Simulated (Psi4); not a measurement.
# GeClF (SMILES [F][Ge][Cl]): B3LYP/def2-TZVP

What is the vertical ionisation energy of GeClF at B3LYP/def2-TZVP? 

Program for the calculation: Psi4 1.11.

## Step 1: The structure to begin with

GeClF: 3 atoms, total charge 0, spin state singlet. As SMILES, `[F][Ge][Cl]`. Geometry: relaxed at PBE0-D4/def2-TZVP.

Bond lengths: F1–Ge2 1.748 Å, Ge2–Cl3 2.180 Å. Angles: F1–Ge2–Cl3 98.3°.

## Step 2: A single-point energy at B3LYP/def2-TZVP

clfge.dat reads:

```
memory 2200 mb

molecule system {
  0 1
  F
  Ge 1 1.748003
  Cl 2 2.179677 1 98.34974
  units angstrom
  symmetry c1
}

set basis def2-TZVP
set puream true
set e_convergence 1e-09
set d_convergence 1e-08
set scf_type pk
set dft_radial_points 99
set dft_spherical_points 590

energy('b3lyp')
```

Launch:

```sh
$ psi4 clfge.dat clfge.out -n 1
```

clfge.out:

```text
[...]
  Running in c1 symmetry.
[...]
  Nuclear repulsion =  246.377398601329787
[...]
  Multiplicity = 1
[...]
  Nalpha       = 29
  Nbeta        = 29
[...]
    Number of basis functions: 116
[...]
   @RKS iter   1: -2635.86088102359508   -2.21942e+00   2.58628e-02 DIIS/ADIIS
[...]
   @RKS iter  13: -2637.25345037853685   -5.00222e-12   7.59483e-10 DIIS
[...]
    Orbital Energies [Eh]
    ---------------------
    Doubly Occupied:
       1A   -398.803496     2A   -101.518984     3A    -49.841280
       4A    -44.363755     5A    -44.361872     6A    -44.360950
       7A    -24.665031     8A     -9.452352     9A     -7.210260
      10A     -7.207675    11A     -7.206097    12A     -6.275809
      13A     -4.450744    14A     -4.445713    15A     -4.442553
      16A     -1.280250    17A     -1.270808    18A     -1.270708
      19A     -1.268161    20A     -1.263998    21A     -1.151196
      22A     -0.821450    23A     -0.544743    24A     -0.434514
      25A     -0.426357    26A     -0.417367    27A     -0.341842
      28A     -0.333854    29A     -0.303416
[...]
  @RKS Final Energy: -2637.25345037853685
   => Energetics <=
    Nuclear Repulsion Energy =            246.3773986013297872
    One-Electron Energy =               -4160.8443865725039359
    Two-Electron Energy =                1372.0779920841762305
    DFT Exchange-Correlation Energy =     -94.8644544915386803
    Empirical Dispersion Energy =           0.0000000000000000
    VV10 Nonlocal Energy =                  0.0000000000000000
    Total Energy =                      -2637.2534503785363995
[...]
 Multipole Moments:
 ------------------------------------------------------------------------------------
     Multipole            Electronic (a.u.)      Nuclear  (a.u.)        Total (a.u.)
 ------------------------------------------------------------------------------------
 L = 1.  Multiply by 2.5417464519 to convert [e a0] to [Debye]
 Dipole X            :         -5.3201842            4.6496097           -0.6705745
 Dipole Y            :         -1.2035191            0.5854862           -0.6180329
 Dipole Z            :         -0.0000000            0.0000000           -0.0000000
 Magnitude           :                                                    0.9119401
[...]
```

Wall time 13 s (1 thread of Intel Xeon Platinum 8488C (Sapphire Rapids), shared host); peak memory 0.72 GiB.

## Step 3: The doublet cation

input.inp reads:

```
memory 2200 MB

molecule {
  1 2
  F      0.110400     1.418700     0.206200
  Ge    -0.762800     0.035600    -0.410300
  Cl     0.641600    -1.519100     0.191000
  units angstrom
  symmetry c1
}

set basis def2-TZVP
set reference uks
set puream true
set e_convergence 1e-09
set d_convergence 1e-08
set scf_type pk
set dft_radial_points 99
set dft_spherical_points 590
set maxiter 100

e_tot = energy('b3lyp')
```

Launch:

```sh
$ psi4 -i input.inp -o input.out -n 1
```

input.out:

```text
[...]
  Running in c1 symmetry.
[...]
  Nuclear repulsion =  246.377351934708940
[...]
  Multiplicity = 2
[...]
  Nalpha       = 29
  Nbeta        = 28
[...]
    Number of basis functions: 116
[...]
   @UKS iter   1: -2635.34821804130297   -1.70675e+00   2.60191e-02 DIIS/ADIIS
[...]
   @UKS iter  18: -2636.85359899710829   -2.27374e-12   3.35489e-09 DIIS
[...]
   @S^2 Observed:                7.572542837E-01
[...]
    Orbital Energies [Eh]
    ---------------------
    Alpha Occupied:
       1A   -399.108786     2A   -101.814969     3A    -50.144003
       4A    -44.666740     5A    -44.665052     6A    -44.663858
       7A    -24.933656     8A     -9.743989     9A     -7.509797
      10A     -7.496483    11A     -7.496132    12A     -6.578414
      13A     -4.753474    14A     -4.748293    15A     -4.745107
      16A     -1.578304    17A     -1.573358    18A     -1.572654
      19A     -1.570315    20A     -1.566458    21A     -1.412728
      22A     -1.101893    23A     -0.815549    24A     -0.703804
      25A     -0.675216    26A     -0.674585    27A     -0.600769
      28A     -0.596760    29A     -0.593011
    Alpha Virtual:
[...]
  @UKS Final Energy: -2636.85359899710829
   => Energetics <=
    Nuclear Repulsion Energy =            246.3773519347089405
    One-Electron Energy =               -4144.2730736105550022
    Two-Electron Energy =                1355.6269500344260450
    DFT Exchange-Correlation Energy =     -94.5848273556879207
    Empirical Dispersion Energy =           0.0000000000000000
    VV10 Nonlocal Energy =                  0.0000000000000000
    Total Energy =                      -2636.8535989971082927
  UHF NO Occupations:
  HONO-2 :   27  A 1.9994696
  HONO-1 :   28  A 1.9973012
[...]
 Multipole Moments:
 ------------------------------------------------------------------------------------
     Multipole            Electronic (a.u.)      Nuclear  (a.u.)        Total (a.u.)
 ------------------------------------------------------------------------------------
 L = 1.  Multiply by 2.5417464519 to convert [e a0] to [Debye]
 Dipole X            :         -5.0253095            4.0496531           -0.9756564
 Dipole Y            :          1.8961421           -2.3583850           -0.4622429
 Dipole Z            :         -0.0000000            0.0000000           -0.0000000
 Magnitude           :                                                    1.0796174
[...]
```

Wall time 21 s (1 thread of Intel Xeon Platinum 8488C (Sapphire Rapids), shared host); peak memory 0.73 GiB.

## Step 4: Outcome

At B3LYP/def2-TZVP:

| quantity | value |
| --- | --- |
| singlet GeClF: total energy | -2637.25345 Eh |
| singlet GeClF: dipole moment | 2.32 D |
| singlet GeClF: HOMO energy | -8.26 eV |
| singlet GeClF: LUMO energy | -3.08 eV |
| singlet GeClF: HOMO–LUMO gap | 5.18 eV |
| doublet cation: total energy | -2636.85360 Eh |
| doublet cation: HOMO energy (highest over α and β) | -15.90 eV |
| doublet cation: LUMO energy (lowest over α and β) | -13.51 eV |
| doublet cation: ⟨S²⟩ | 0.757 |
| vertical ionisation energy (to the doublet cation) | 10.881 eV |

Removing an electron at fixed nuclei costs 10.88 eV (251 kcal/mol). The negative HOMO energy of the first species, 8.26 eV, lies 2.62 eV below that difference.
